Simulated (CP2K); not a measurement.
**BHTeCl2 (SMILES ClB(Cl)[TeH]): PM3**

Aim: the energy change on altering one bond length of BHTeCl2 at PM3, from 2 runs. 

The results are computed with CP2K 2026.2.

3 further runs of the same task are left out: 1 that didn't finish, 2 set aside as unsound or not needed.

### 1 Starting point

BHTeCl2 has 5 atoms, charge 0, and is taken as a singlet. SMILES: `ClB(Cl)[TeH]`. The shape comes from GFN2-xTB, which is rough for such elements, and wasn't checked as a minimum.

Bond lengths: Cl1–B2 1.708 Å, B2–Cl3 1.707 Å, B2–Te4 2.220 Å, Te4–H5 1.640 Å. Angles: Cl1–B2–Cl3 118.4°, Cl1–B2–Te4 120.7°, Cl3–B2–Te4 120.8°, B2–Te4–H5 91.1°.

### 2 Energy and forces at PM3

Input file job.inp:

```
&GLOBAL
   PROJECT_NAME job
   RUN_TYPE ENERGY_FORCE
   PRINT_LEVEL MEDIUM
&END GLOBAL
&FORCE_EVAL
   METHOD QUICKSTEP
   &DFT
      CHARGE 0
      MULTIPLICITY 1
      ! Quickstep
      &QS
         METHOD PM3
         EPS_DEFAULT 1.0E-10
         &SE
            &COULOMB
               CUTOFF [angstrom] 50
               RC_RANGE [angstrom] 0
            &END COULOMB
            &EXCHANGE
               CUTOFF [angstrom] 50
               RC_RANGE [angstrom] 0
            &END EXCHANGE
         &END SE
      &END QS
      ! cluster boundary conditions
      &POISSON
         PERIODIC NONE
         POISSON_SOLVER ANALYTIC
      &END POISSON
      &SCF
         SCF_GUESS ATOMIC
         EPS_SCF 1.0E-06
         MAX_SCF 150
         &DIAGONALIZATION
            ALGORITHM STANDARD
         &END DIAGONALIZATION
         &MIXING
            METHOD DIRECT_P_MIXING
            ALPHA 0.4
         &END MIXING
      &END SCF
      ! extra output
      &PRINT
         &MOMENTS
            PERIODIC F
            REFERENCE COM
            MAX_MOMENT 1
         &END MOMENTS
         &MO ON
            ENERGIES T
            OCCUPATION_NUMBERS T
            NDIGITS 6
            &EACH
               QS_SCF 0
            &END EACH
            ADD_LAST NUMERIC
         &END MO
         &HIRSHFELD OFF
         &END HIRSHFELD
      &END PRINT
   &END DFT
   ! structure
   &SUBSYS
      ! box in angstrom
      &CELL
         ABC [angstrom] 13 13.1 13
         PERIODIC NONE
      &END CELL
      &COORD
         UNIT bohr
         Cl     0.8075745    -0.7091197     3.7647502
         B      0.5097158    -0.9233391     0.5589621
         Cl     2.7792580    -2.5144129    -1.0915625
         Te    -2.8062433     0.7394876    -1.3998524
         H     -1.2903050     3.4073841    -1.8322785
      &END COORD
      &TOPOLOGY
         &CENTER_COORDINATES
         &END CENTER_COORDINATES
      &END TOPOLOGY
   &END SUBSYS
   &PRINT
      &FORCES ON
      &END FORCES
   &END PRINT
&END FORCE_EVAL
```

The run is started by

```
$ OMP_NUM_THREADS=1 cp2k.psmp job.inp > job.out
```

What it wrote:

```text
CP2K| version string:                                       CP2K version 2026.2
 CP2K| Input file name                                                   job.inp

 GLOBAL| Basis set file name                                           BASIS_SET
 GLOBAL| Potential file name                                           POTENTIAL
 GLOBAL| Coordinate file name                                      __STD_INPUT__
 GLOBAL| Method name                                                        CP2K
 GLOBAL| Project name                                                        job
 GLOBAL| Run type                                                   ENERGY_FORCE
 GLOBAL| FFT library                                                       FFTW3
 GLOBAL| Diagonalization library                                       ScaLAPACK
 GLOBAL| Global print level                                               MEDIUM
 GLOBAL| Total number of message passing processes                             1
 GLOBAL| Number of threads for this process                                    1
 GLOBAL| CPU model name                                                  UNKNOWN

 CELL| Volume [angstrom^3]:                                          2213.900000
 CELL| Vector a [angstrom]:      13.000     0.000     0.000   |a| =    13.000000
 CELL| Vector b [angstrom]:       0.000    13.100     0.000   |b| =    13.100000
 CELL| Vector c [angstrom]:       0.000     0.000    13.000   |c| =    13.000000
 CELL| Angle (b,c), alpha [degree]:                                    90.000000
 CELL| Angle (a,c), beta  [degree]:                                    90.000000
 CELL| Angle (a,b), gamma [degree]:                                    90.000000
 CELL| Numerically orthorhombic:                                             YES
 CELL| Periodicity                                                          NONE

 GENERATE|  Preliminary Number of Bonds generated:                             0
 GENERATE|  Achieved consistency in connectivity generation.

                                   2008 - 2015

 SEMIEMPIRICAL|                             Coulomb Integral cutoff/taper values
 SEMIEMPIRICAL| Cutoff [a.u.]                                             94.486
 SEMIEMPIRICAL| Taper  [a.u.]                                             94.486
 SEMIEMPIRICAL| Range  [a.u.]                                              0.000

 SEMIEMPIRICAL|                            Exchange Integral cutoff/taper values
 SEMIEMPIRICAL| Cutoff [a.u.]                                             94.486
 SEMIEMPIRICAL| Taper  [a.u.]                                             94.486
 SEMIEMPIRICAL| Range  [a.u.]                                              0.000

 ATOMIC KIND INFORMATION

  1. Atomic kind: Cl                                    Number of atoms:       2

     Orbital Basis Set                                           Chlorine_STO-6G

       Number of orbital shell sets:                                           2
       Number of orbital shells:                                               2
       Number of primitive Cartesian functions:                               12
       Number of Cartesian basis functions:                                    4
       Number of spherical basis functions:                                    4
       Norm type:                                                              2

     AE Potential information for                                       Chlorine
       Gaussian exponent of the core charge distribution:               2.040608
       Electronic configuration (s p d ...):                       2   5   0   0

  2. Atomic kind: B                                     Number of atoms:       1

     Orbital Basis Set                                              Boron_STO-6G

       Number of orbital shell sets:                                           2
       Number of orbital shells:                                               2
       Number of primitive Cartesian functions:                               12
       Number of Cartesian basis functions:                                    4
       Number of spherical basis functions:                                    4
       Norm type:                                                              2

     AE Potential information for                                          Boron
       Gaussian exponent of the core charge distribution:               2.974420
       Electronic configuration (s p d ...):                       2   1   0   0

  3. Atomic kind: Te                                    Number of atoms:       1

     Orbital Basis Set                                          Tellurium_STO-6G

       Number of orbital shell sets:                                           2
       Number of orbital shells:                                               2
       Number of primitive Cartesian functions:                               12
       Number of Cartesian basis functions:                                    4
       Number of spherical basis functions:                                    4
       Norm type:                                                              2

     AE Potential information for                                      Tellurium
       Gaussian exponent of the core charge distribution:               1.081315
       Electronic configuration (s p d ...):                       2   4   0   0

  4. Atomic kind: H                                     Number of atoms:       1

     Orbital Basis Set                                           Hydrogen_STO-6G

       Number of orbital shell sets:                                           1
       Number of orbital shells:                                               1
       Number of primitive Cartesian functions:                                6
       Number of Cartesian basis functions:                                    1
       Number of spherical basis functions:                                    1
       Norm type:                                                              2

     AE Potential information for                                       Hydrogen
       Gaussian exponent of the core charge distribution:              12.500000
       Electronic configuration (s p d ...):                       1   0   0   0

 MOLECULE KIND INFORMATION

 All atoms are their own molecule, skipping detailed information

 TOTAL NUMBERS AND MAXIMUM NUMBERS

  Total number of            - Atomic kinds:                                   4
                             - Atoms:                                          5
                             - Shell sets:                                     9
                             - Shells:                                         9
                             - Primitive Cartesian functions:                 54
                             - Cartesian basis functions:                     17
                             - Spherical basis functions:                     17

  Maximum angular momentum of the orbital basis functions:                     1

 MODULE QUICKSTEP: ATOMIC COORDINATES IN ANGSTROM

   Atom Kind Element         X             Y             Z       Z(eff)     Mass
      1    1 Cl   17      6.934490      5.938480      7.980910   7.0000  35.4530
      2    2 B     5      6.776870      5.825120      6.284480   3.0000  10.8110
      3    1 Cl   17      7.977860      4.983160      5.411060   7.0000  35.4530
      4    3 Te   52      5.022140      6.705050      5.247920   6.0000 127.6000
      5    4 H     1      5.824340      8.116840      5.019090   1.0000   1.0079

 SCF PARAMETERS         Density guess:                                    ATOMIC
                        --------------------------------------------------------
                        max_scf:                                             150
                        max_scf_history:                                       0
                        max_diis:                                              4
                        --------------------------------------------------------
                        eps_scf:                                        1.00E-06
                        eps_scf_history:                                0.00E+00
                        eps_diis:                                       1.00E-01
                        eps_eigval:                                     1.00E-05
                        --------------------------------------------------------
                        level_shift [a.u.]:                             0.000000
                        --------------------------------------------------------
                        Mixing method:                           DIRECT_P_MIXING
                        --------------------------------------------------------
                        No outer SCF

 PW_GRID| Information for grid number                                          1
 PW_GRID| Cutoff [a.u.]                                                      1.0
 PW_GRID| spherical cutoff:                                                   NO
 PW_GRID|   Bounds   1             -6       5                Points:          12
 PW_GRID|   Bounds   2             -6       5                Points:          12
 PW_GRID|   Bounds   3             -6       5                Points:          12
 PW_GRID| Volume element (a.u.^3)   8.646         Volume (a.u.^3)     14940.1379
 PW_GRID| Grid span                                                    FULLSPACE

 POISSON| Solver                                                        ANALYTIC
 POISSON| Periodicity                                                       NONE

 Extrapolation method: initial_guess

 Number of electrons:                                                         24
 Number of occupied orbitals:                                                 12
 Number of molecular orbitals:                                                12

 Number of orbital functions:                                                 17
 Number of independent orbital functions:                                     17

 SCF WAVEFUNCTION OPTIMIZATION

  Step     Update method      Time    Convergence         Total energy    Change
  ------------------------------------------------------------------------------
     1 P_Mix/Diag. 0.40E+00    0.0     0.81769913       -29.6457654404 -2.96E+01
     2 P_Mix/Diag. 0.40E+00    0.0     0.50867339       -30.5409356636 -8.95E-01
     3 P_Mix/Diag. 0.40E+00    0.0     0.31102101       -31.1622155944 -6.21E-01
     4 P_Mix/Diag. 0.40E+00    0.0     0.19720325       -31.5751586107 -4.13E-01
     5 P_Mix/Diag. 0.40E+00    0.0     0.14659258       -31.8415671848 -2.66E-01
     6 P_Mix/Diag. 0.40E+00    0.0     0.11253348       -32.0101198449 -1.69E-01
     7 P_Mix/Diag. 0.40E+00    0.0     0.08382718       -32.1154692912 -1.05E-01
     8 DIIS/Diag.  0.97E-02    0.0     0.20693830       -32.1808549880 -6.54E-02
     9 P_Mix/Diag. 0.40E+00    0.0     0.00658236       -32.2891058287 -1.08E-01
    10 DIIS/Diag.  0.24E-03    0.0     0.00780480       -32.2891220756 -1.62E-05
    11 DIIS/Diag.  0.58E-03    0.0     0.00291345       -32.2891606697 -3.86E-05
    12 DIIS/Diag.  0.39E-03    0.0     0.00328951       -32.2891599138  7.56E-07
    13 DIIS/Diag.  0.58E-03    0.0     0.00075088       -32.2891535425  6.37E-06
    14 DIIS/Diag.  0.64E-03    0.0     0.00843409       -32.2891501815  3.36E-06
    15 DIIS/Diag.  0.85E-04    0.0     0.00038708       -32.2891670675 -1.69E-05
    16 DIIS/Diag.  0.46E-04    0.0     0.00021617       -32.2891671910 -1.24E-07
    17 DIIS/Diag.  0.10E-04    0.0     0.00005653       -32.2891672275 -3.64E-08
    18 DIIS/Diag.  0.34E-05    0.0     0.00003769       -32.2891672293 -1.81E-09
    19 DIIS/Diag.  0.11E-05    0.0     0.00000683       -32.2891672298 -4.89E-10
    20 DIIS/Diag.  0.63E-06    0.0     0.00000166       -32.2891672298 -2.72E-11
    21 DIIS/Diag.  0.56E-06    0.0     0.00000557       -32.2891672298 -4.77E-12
    22 DIIS/Diag.  0.35E-06    0.0     0.00000134       -32.2891672298 -1.00E-11
    23 DIIS/Diag.  0.30E-06    0.0     0.00000321       -32.2891672298 -8.31E-13
    24 DIIS/Diag.  0.16E-06    0.0     0.00000097       -32.2891672298 -2.74E-12

  *** SCF run converged in    24 steps ***

  Core-core repulsion energy [eV]:                           1063.14739052007144
  Core Hamiltonian energy [eV]:                             -1333.49794345778673
  Two-electron integral energy [eV]:                        -1216.56474192226983
  Electronic energy [eV]:                                   -1941.78031441892176

  Total energy [eV]:                                         -878.63292389885044

  Atomic reference energy [eV]:                               876.36387066149837
  Heat of formation [kcal/mol]:                               -52.32561485883066

 MO| EIGENVALUES AND OCCUPATION NUMBERS
 MO|
 MO|  Index      Eigenvalue [a.u.]        Eigenvalue [eV]             Occupation
 MO|      1              -2.102344             -57.207687               2.000000
 MO|      2              -1.998295             -54.376366               2.000000
 MO|      3              -0.555793             -15.123905               2.000000
 MO|      4              -0.529671             -14.413068               2.000000
 MO|      5              -0.528501             -14.381231               2.000000
 MO|      6              -0.492093             -13.390523               2.000000
 MO|      7              -0.449686             -12.236577               2.000000
 MO|      8              -0.420098             -11.431454               2.000000
 MO|      9              -0.414705             -11.284708               2.000000
 MO|     10              -0.397631             -10.820094               2.000000
 MO|     11              -0.387217             -10.536706               2.000000
 MO|     12              -0.340616              -9.268626               2.000000
 MO| Sum:                                                              24.000000
 MO| E(Fermi):           -0.340616 a.u.         -9.268626 eV

 POPULATION ANALYSIS

  # Atom   Element   Kind        Atomic population                    Net charge
       1      Cl        1                 7.094036                     -0.094036
       3      Cl        1                 7.094014                     -0.094014
       2      B         2                 2.832025                      0.167975
       4      Te        3                 5.914565                      0.085435
       5      H         4                 1.065359                     -0.065359
 # Total charge                          24.000000                     -0.000000

 SE_DIPOLE| Dipole type                                             non-periodic
 SE_DIPOLE| Moment [a.u.]           0.35286713      -0.10206018       0.18012659
 SE_DIPOLE| Moment [Debye]          0.89689869      -0.25941107       0.45783608
 SE_DIPOLE| Derivative [a.u.]       0.00000000       0.00000000       0.00000000

 ENERGY| Total FORCE_EVAL ( QS ) energy [hartree]            -32.289167229808776

 FORCES| Atomic forces [hartree/bohr]
 FORCES|   Atom     x               y               z               |f|
 FORCES|      1 -4.81992306E-03 -1.55743881E-03 -3.17903627E-02   3.21913720E-02
 FORCES|      2  2.13328340E-02 -8.33580335E-03  1.18368489E-02   2.57815131E-02
 FORCES|      3 -2.36683774E-02  1.57687909E-02  1.48340496E-02   3.20764069E-02
 FORCES|      4 -2.87183012E-04 -1.48293219E-02  5.67536258E-03   1.58808376E-02
 FORCES|      5  7.44264939E-03  8.95377319E-03 -5.55898471E-04   1.16564192E-02
 FORCES| Sum     3.60822483E-16 -1.38777878E-16 -2.77555756E-16
 FORCES| Total atomic force                                       4.75908984E-16

 MEMORY| Estimated peak process memory [MiB]                                 138

 -------------------------------------------------------------------------------
 ----                             MULTIGRID INFO                            ----
 -------------------------------------------------------------------------------
 total grid count     :          1806              cutoff [a.u.]            1.00

 -------------------------------------------------------------------------------
 -                                                                             -
 -                                T I M I N G                                  -
 -                                                                             -
 -------------------------------------------------------------------------------
 SUBROUTINE                       CALLS  ASD         SELF TIME        TOTAL TIME
                                MAXIMUM       AVERAGE  MAXIMUM  AVERAGE  MAXIMUM
 CP2K                                 1  1.0    0.003    0.003    0.044    0.044
 qs_forces                            1  2.0    0.000    0.000    0.034    0.034
 qs_energies                          1  3.0    0.000    0.000    0.033    0.033
 scf_env_do_scf                       1  4.0    0.000    0.000    0.031    0.031
 scf_env_do_scf_inner_loop           24  5.0    0.001    0.001    0.031    0.031
 qs_scf_new_mos                      24  6.0    0.000    0.000    0.021    0.021
 calculate_dm_sparse                 24  7.0    0.000    0.000    0.012    0.012
 cp_dbcsr_plus_fm_fm_t               24  8.0    0.000    0.000    0.012    0.012
 dbcsr_multiply_generic              24  9.0    0.001    0.001    0.010    0.010
 rebuild_ks_matrix                   25  6.9    0.000    0.000    0.008    0.008
 build_se_fock_matrix                25  7.9    0.000    0.000    0.008    0.008
 qs_ks_update_qs_env                 24  6.0    0.000    0.000    0.007    0.007
 build_fock_matrix_coulomb           25  8.9    0.001    0.001    0.006    0.006
 qs_init_subsys                       1  2.0    0.001    0.001    0.005    0.005
 make_m2s                            48 10.0    0.000    0.000    0.004    0.004
 -------------------------------------------------------------------------------

 -------------------------------------------------------------------------------
```

Wall time 0.4 s (1 thread of Arm Neoverse N1, shared host); peak memory 0.14 GiB.

(Continued in part 2 of 2.)
